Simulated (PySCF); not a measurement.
# C2H6O2Si: core binding energies at several levels of theory, part 3 of 4

PySCF 2.14.0. Atoms count from 0. The steps go on from the part before.

**7. X-ray photoelectron lines: HF, X2C**

What the job is given:

```
{"job": {"kind": "xps", "xc": "HF"}, "charge": 0, "multiplicity": 1}
O      2.156859     0.965772    -0.132591
Si     1.026912    -0.227602    -0.310970
C     -0.428892    -0.363104     0.874706
C     -1.253010    -0.037938    -0.389612
O     -0.225426     0.123696    -1.385460
H      1.827288     1.864353    -0.034164
H      1.834703    -1.428698    -0.634243
H     -0.624549    -1.352886     1.311200
H     -0.491715     0.393411     1.670244
H     -1.938119    -0.851592    -0.680876
H     -1.845488     0.889260    -0.304331
```

With the program's defaults for keys left out, this is: delta-SCF UKS HF, pcX-2 on the ionised atom, pcseg-1 elsewhere, spin-free X2C.

Output:

```text
ground state, core basis on atom 0 (O), 135 functions
  cycle   1  E = -518.47013984  |g| = 7.35e-01
  cycle   2  E = -518.55426590  |g| = 4.63e-01
  cycle   3  E = -518.59239029  |g| = 6.16e-02
  cycle   4  E = -518.59359811  |g| = 1.40e-02
  cycle   5  E = -518.59365780  |g| = 4.55e-03
  cycle   6  E = -518.59366331  |g| = 1.25e-03
  cycle   7  E = -518.59366390  |g| = 4.16e-04
  E(ground) = -518.59366390 Eh
hole in O 1s of atom 0
  cycle   1  E = -498.01189953  |g| = 2.20e+00
  cycle   2  E = -498.54596657  |g| = 1.13e+00
  cycle   3  E = -498.81064205  |g| = 9.80e-02
  cycle   4  E = -498.81339686  |g| = 2.27e-02
  cycle   5  E = -498.81373104  |g| = 1.37e-02
  cycle   6  E = -498.81388722  |g| = 5.34e-03
  cycle   7  E = -498.81391770  |g| = 1.78e-03
  cycle   8  E = -498.81392117  |g| = 7.20e-04
  cycle   9  E = -498.81392182  |g| = 2.46e-04
  E(ion) = -498.81392182 Eh   <S^2> = 0.7679   hole on atom = 1.000   binding energy = 538.234 eV
ground state, core basis on atom 1 (Si), 146 functions
  cycle   1  E = -518.64569192  |g| = 8.62e-02
  cycle   2  E = -518.64622756  |g| = 2.69e-02
  cycle   3  E = -518.64633145  |g| = 1.12e-02
  cycle   4  E = -518.64635508  |g| = 1.14e-03
  cycle   5  E = -518.64635563  |g| = 4.00e-04
  E(ground) = -518.64635563 Eh
hole in Si 1s of atom 1
  cycle   1  E = -449.66769428  |g| = 4.32e+00
  cycle   2  E = -450.58627860  |g| = 1.02e+00
  cycle   3  E = -450.69319301  |g| = 1.40e-01
  cycle   4  E = -450.69911355  |g| = 5.57e-02
  cycle   5  E = -450.70031924  |g| = 9.87e-03
  cycle   6  E = -450.70039618  |g| = 3.94e-03
  cycle   7  E = -450.70042047  |g| = 1.82e-03
  cycle   8  E = -450.70042626  |g| = 1.03e-03
  cycle   9  E = -450.70042823  |g| = 4.88e-04
  E(ion) = -450.70042823 Eh   <S^2> = 0.7541   hole on atom = 1.000   binding energy = 1848.903 eV
hole in Si 2p of atom 1
  cycle   1  E = -514.38484288  |g| = 1.21e+00
  cycle   2  E = -514.65133983  |g| = 4.23e-01
  cycle   3  E = -514.68961147  |g| = 6.20e-02
  cycle   4  E = -514.69102376  |g| = 2.60e-02
  cycle   5  E = -514.69136761  |g| = 7.62e-03
  cycle   6  E = -514.69142969  |g| = 3.58e-03
  cycle   7  E = -514.69145199  |g| = 1.70e-03
  cycle   8  E = -514.69145671  |g| = 9.30e-04
  cycle   9  E = -514.69145816  |g| = 3.62e-04
  E(ion) = -514.69145816 Eh   <S^2> = 0.7560   hole on atom = 1.002   binding energy = 107.618 eV
  2p3/2 = 107.406 eV   2p1/2 = 108.001 eV
ground state, core basis on atom 2 (C), 135 functions
  cycle   1  E = -518.56295397  |g| = 3.21e-02
  cycle   2  E = -518.56311634  |g| = 7.35e-03
  cycle   3  E = -518.56312964  |g| = 4.10e-03
  cycle   4  E = -518.56313347  |g| = 7.49e-04
  cycle   5  E = -518.56313379  |g| = 2.70e-04
  E(ground) = -518.56313379 Eh
hole in C 1s of atom 2
  cycle   1  E = -507.33579390  |g| = 1.50e+00
  cycle   2  E = -507.68198785  |g| = 7.99e-01
  cycle   3  E = -507.89148122  |g| = 1.13e-01
  cycle   4  E = -507.89660681  |g| = 3.30e-02
  cycle   5  E = -507.89724525  |g| = 1.66e-02
  cycle   6  E = -507.89770283  |g| = 8.74e-03
  cycle   7  E = -507.89789730  |g| = 3.17e-03
  cycle   8  E = -507.89791714  |g| = 1.23e-03
  cycle   9  E = -507.89791942  |g| = 4.37e-04
  E(ion) = -507.89791942 Eh   <S^2> = 0.7867   hole on atom = 1.000   binding energy = 290.215 eV
ground state, core basis on atom 3 (C), 135 functions
  cycle   1  E = -518.56457722  |g| = 3.06e-02
  cycle   2  E = -518.56469113  |g| = 5.83e-03
  cycle   3  E = -518.56469892  |g| = 2.44e-03
  cycle   4  E = -518.56470039  |g| = 4.41e-04
  E(ground) = -518.56470039 Eh
hole in C 1s of atom 3
  cycle   1  E = -507.26847948  |g| = 1.49e+00
  cycle   2  E = -507.58871618  |g| = 8.41e-01
  cycle   3  E = -507.81359643  |g| = 1.39e-01
  cycle   4  E = -507.82118387  |g| = 4.45e-02
  cycle   5  E = -507.82226691  |g| = 2.02e-02
  cycle   6  E = -507.82295959  |g| = 1.31e-02
  cycle   7  E = -507.82349787  |g| = 5.98e-03
  cycle   8  E = -507.82360515  |g| = 2.83e-03
  cycle   9  E = -507.82362265  |g| = 1.45e-03
  cycle  10  E = -507.82362712  |g| = 7.91e-04
  cycle  11  E = -507.82362857  |g| = 3.27e-04
  E(ion) = -507.82362857 Eh   <S^2> = 0.8076   hole on atom = 1.000   binding energy = 292.279 eV
ground state, core basis on atom 4 (O), 135 functions
  cycle   1  E = -518.59589532  |g| = 4.01e-02
  cycle   2  E = -518.59605084  |g| = 1.02e-02
  cycle   3  E = -518.59606629  |g| = 5.87e-03
  cycle   4  E = -518.59607204  |g| = 6.15e-04
  cycle   5  E = -518.59607222  |g| = 2.34e-04
  E(ground) = -518.59607222 Eh
hole in O 1s of atom 4
  cycle   1  E = -498.03986685  |g| = 2.21e+00
  cycle   2  E = -498.54784394  |g| = 1.21e+00
  cycle   3  E = -498.86056538  |g| = 1.11e-01
  cycle   4  E = -498.86413379  |g| = 2.47e-02
  cycle   5  E = -498.86452324  |g| = 1.39e-02
  cycle   6  E = -498.86471346  |g| = 5.80e-03
  cycle   7  E = -498.86475235  |g| = 2.27e-03
  cycle   8  E = -498.86475773  |g| = 7.22e-04
  cycle   9  E = -498.86475842  |g| = 2.46e-04
  E(ion) = -498.86475842 Eh   <S^2> = 0.7706   hole on atom = 1.000   binding energy = 536.916 eV
```

Run time: 20 s. Hardware: 1 thread of Arm Neoverse V1, shared host; peak memory 0.54 GiB.

Binding energies by hole, beside the orbital energy of the ground state; the difference holds orbital relaxation and, for a density functional, its self-interaction error:

```csv
hole,stands for,environment,ΔSCF (eV; 2p as the shell's mean),−ε (eV),⟨S²⟩
O1s on O0,O0,"oxygen bonded to Si, H",538.23,560.0,0.768
Si1s on Si1,Si1,"silicon bonded to C, 2 O, H, in a 4-membered ring",1848.90,1877.0,0.754
Si2p on Si1,Si1,"silicon bonded to C, 2 O, H, in a 4-membered ring",107.60,115.9,0.756
C1s on C2,C2,sp3 CH2 bonded to Si,290.22,305.5,0.787
C1s on C3,C3,sp3 CH2 bonded to O,292.28,307.4,0.808
O1s on O4,O4,"oxygen bonded to C, Si, in a 4-membered ring",536.92,559.4,0.771
```

With the spin-orbit splitting: Si1 2p3/2 107.41, 2p1/2 108.00 eV. The table gives each 2p level as the mean over the whole 2p shell (two parts 2p3/2, one part 2p1/2), which differs a little from the single hole in the log.

**8. X-ray photoelectron lines: SCAN, X2C**

Settings changed since step 7:

```diff
@@ -1,2 +1,2 @@
-{"job": {"kind": "xps", "xc": "HF"}, "charge": 0, "multiplicity": 1}
+{"job": {"kind": "xps", "basis": "pcX-1"}, "charge": 0, "multiplicity": 1}
 O      2.156859     0.965772    -0.132591
```

With the program's defaults for keys left out, this is: delta-SCF UKS SCAN, pcX-1 on the ionised atom, pcseg-1 elsewhere, spin-free X2C.

Output:

```text
ground state, core basis on atom 0 (O), 114 functions
  cycle   1  E = -520.15712421  |g| = 1.00e+00
  cycle   2  E = -519.70767786  |g| = 1.82e+00
  cycle   3  E = -520.33565628  |g| = 1.91e-01
  cycle   4  E = -520.34296641  |g| = 7.77e-02
  cycle   5  E = -520.34441794  |g| = 2.04e-02
  cycle   6  E = -520.34447409  |g| = 1.30e-02
  cycle   7  E = -520.34450302  |g| = 2.12e-03
  cycle   8  E = -520.34450507  |g| = 5.06e-04
  cycle   9  E = -520.34450383  |g| = 1.51e-04
  E(ground) = -520.38458081 Eh
hole in O 1s of atom 0
  cycle   1  E = -499.73830741  |g| = 2.21e+00
  cycle   2  E = -498.16082967  |g| = 2.52e+00
  cycle   3  E = -500.21428124  |g| = 8.46e-01
  cycle   4  E = -500.40979192  |g| = 5.70e-01
  cycle   5  E = -500.52518098  |g| = 1.75e-01
  cycle   6  E = -500.53595632  |g| = 6.38e-02
  cycle   7  E = -500.53794792  |g| = 9.76e-03
  cycle   8  E = -500.53799692  |g| = 3.59e-03
  cycle   9  E = -500.53800322  |g| = 1.36e-03
  cycle  10  E = -500.53800317  |g| = 4.84e-04
  E(ion) = -500.58007846 Eh   <S^2> = 0.7611   hole on atom = 1.000   binding energy = 538.908 eV
ground state, core basis on atom 1 (Si), 126 functions
  cycle   1  E = -520.44332990  |g| = 1.84e-01
  cycle   2  E = -520.44312645  |g| = 5.68e-02
  cycle   3  E = -520.44248743  |g| = 7.62e-02
  cycle   4  E = -520.44356256  |g| = 1.16e-02
  cycle   5  E = -520.44358479  |g| = 1.56e-03
  cycle   6  E = -520.44358405  |g| = 3.84e-04
  E(ground) = -520.44431453 Eh
hole in Si 1s of atom 1
  cycle   1  E = -451.48206512  |g| = 4.35e+00
  cycle   2  E = -451.59800407  |g| = 2.14e+00
  cycle   3  E = -452.08361734  |g| = 9.56e-01
  cycle   4  E = -452.45813848  |g| = 4.17e-01
  cycle   5  E = -452.51120367  |g| = 1.67e-01
  cycle   6  E = -452.52277911  |g| = 5.34e-02
  cycle   7  E = -452.52359616  |g| = 2.87e-02
  cycle   8  E = -452.52388628  |g| = 9.32e-03
  cycle   9  E = -452.52393123  |g| = 1.70e-03
  cycle  10  E = -452.52393273  |g| = 2.44e-04
  E(ion) = -452.53262309 Eh   <S^2> = 0.7521   hole on atom = 1.000   binding energy = 1847.971 eV
hole in Si 2p of atom 1
  cycle   1  E = -516.14160260  |g| = 1.23e+00
  cycle   2  E = -516.01483436  |g| = 1.12e+00
  cycle   3  E = -516.38209134  |g| = 3.97e-01
  cycle   4  E = -516.44378108  |g| = 1.44e-01
  cycle   5  E = -516.45028890  |g| = 5.49e-02
  cycle   6  E = -516.45146068  |g| = 2.41e-02
  cycle   7  E = -516.45168199  |g| = 6.55e-03
  cycle   8  E = -516.45169332  |g| = 3.64e-03
  cycle   9  E = -516.45170052  |g| = 2.63e-04
  E(ion) = -516.46329062 Eh   <S^2> = 0.7511   hole on atom = 1.003   binding energy = 108.329 eV
  2p3/2 = 108.082 eV   2p1/2 = 108.705 eV
ground state, core basis on atom 2 (C), 114 functions
  cycle   1  E = -520.34197919  |g| = 5.16e-02
  cycle   2  E = -520.34157658  |g| = 6.52e-02
  cycle   3  E = -520.34257872  |g| = 1.06e-02
  cycle   4  E = -520.34259310  |g| = 5.82e-03
  cycle   5  E = -520.34260197  |g| = 1.72e-03
  cycle   6  E = -520.34260149  |g| = 1.99e-04
  E(ground) = -520.38543937 Eh
hole in C 1s of atom 2
  cycle   1  E = -509.10414683  |g| = 1.51e+00
  cycle   2  E = -508.36107255  |g| = 1.86e+00
  cycle   3  E = -509.59836470  |g| = 4.31e-01
  cycle   4  E = -509.63273245  |g| = 3.20e-01
  cycle   5  E = -509.67093166  |g| = 5.05e-02
  cycle   6  E = -509.67181301  |g| = 1.83e-02
  cycle   7  E = -509.67193580  |g| = 6.32e-03
  cycle   8  E = -509.67195271  |g| = 2.78e-03
  cycle   9  E = -509.67195790  |g| = 9.87e-04
  cycle  10  E = -509.67195898  |g| = 3.27e-04
  E(ion) = -509.71377501 Eh   <S^2> = 0.7682   hole on atom = 1.000   binding energy = 290.391 eV
ground state, core basis on atom 3 (C), 114 functions
  cycle   1  E = -520.34162814  |g| = 4.44e-02
  cycle   2  E = -520.34121212  |g| = 5.87e-02
  cycle   3  E = -520.34205962  |g| = 4.05e-03
  cycle   4  E = -520.34205853  |g| = 3.94e-03
  cycle   5  E = -520.34206335  |g| = 7.16e-04
  cycle   6  E = -520.34206275  |g| = 2.00e-04
  E(ground) = -520.38458771 Eh
hole in C 1s of atom 3
  cycle   1  E = -509.04114365  |g| = 1.50e+00
  cycle   2  E = -507.13781386  |g| = 2.44e+00
  cycle   3  E = -509.37322057  |g| = 7.33e-01
  cycle   4  E = -509.51349603  |g| = 4.77e-01
  cycle   5  E = -509.59322507  |g| = 1.16e-01
  cycle   6  E = -509.59761959  |g| = 4.61e-02
  cycle   7  E = -509.59842431  |g| = 1.19e-02
  cycle   8  E = -509.59850020  |g| = 4.54e-03
  cycle   9  E = -509.59851898  |g| = 2.31e-03
  cycle  10  E = -509.59852645  |g| = 1.20e-03
  cycle  11  E = -509.59852697  |g| = 4.16e-04
  E(ion) = -509.64029904 Eh   <S^2> = 0.7749   hole on atom = 1.000   binding energy = 292.367 eV
ground state, core basis on atom 4 (O), 114 functions
  cycle   1  E = -520.34545895  |g| = 3.87e-02
  cycle   2  E = -520.34520407  |g| = 4.59e-02
  cycle   3  E = -520.34573842  |g| = 6.66e-03
  cycle   4  E = -520.34573952  |g| = 6.29e-03
  cycle   5  E = -520.34574756  |g| = 4.86e-04
  E(ground) = -520.38576647 Eh
hole in O 1s of atom 4
  cycle   1  E = -499.76137724  |g| = 2.22e+00
  cycle   2  E = -499.13052034  |g| = 2.28e+00
  cycle   3  E = -500.48346144  |g| = 5.27e-01
  cycle   4  E = -500.52595568  |g| = 3.69e-01
  cycle   5  E = -500.57695930  |g| = 9.17e-02
  cycle   6  E = -500.57981014  |g| = 3.06e-02
  cycle   7  E = -500.58028737  |g| = 5.64e-03
  cycle   8  E = -500.58030186  |g| = 1.03e-03
  cycle   9  E = -500.58030333  |g| = 3.23e-04
  E(ion) = -500.62227341 Eh   <S^2> = 0.7626   hole on atom = 1.000   binding energy = 537.792 eV
```

Wall time 26 s (1 thread of Arm Neoverse V1, shared host); peak memory 0.54 GiB.

Binding energies by hole, beside the orbital energy of the ground state; the difference holds orbital relaxation and, for a density functional, its self-interaction error:

```csv
hole,stands for,environment,ΔSCF (eV; 2p as the shell's mean),−ε (eV),⟨S²⟩
O1s on O0,O0,"oxygen bonded to Si, H",538.91,516.7,0.761
Si1s on Si1,Si1,"silicon bonded to C, 2 O, H, in a 4-membered ring",1847.97,1794.3,0.752
Si2p on Si1,Si1,"silicon bonded to C, 2 O, H, in a 4-membered ring",108.29,97.1,0.751
C1s on C2,C2,sp3 CH2 bonded to Si,290.39,273.4,0.768
C1s on C3,C3,sp3 CH2 bonded to O,292.37,275.1,0.775
O1s on O4,O4,"oxygen bonded to C, Si, in a 4-membered ring",537.79,516.1,0.763
```

With the spin-orbit splitting: Si1 2p3/2 108.08, 2p1/2 108.71 eV. The table gives each 2p level as the mean over the whole 2p shell (two parts 2p3/2, one part 2p1/2), which differs a little from the single hole in the log.

(Continued in part 4 of 4.)
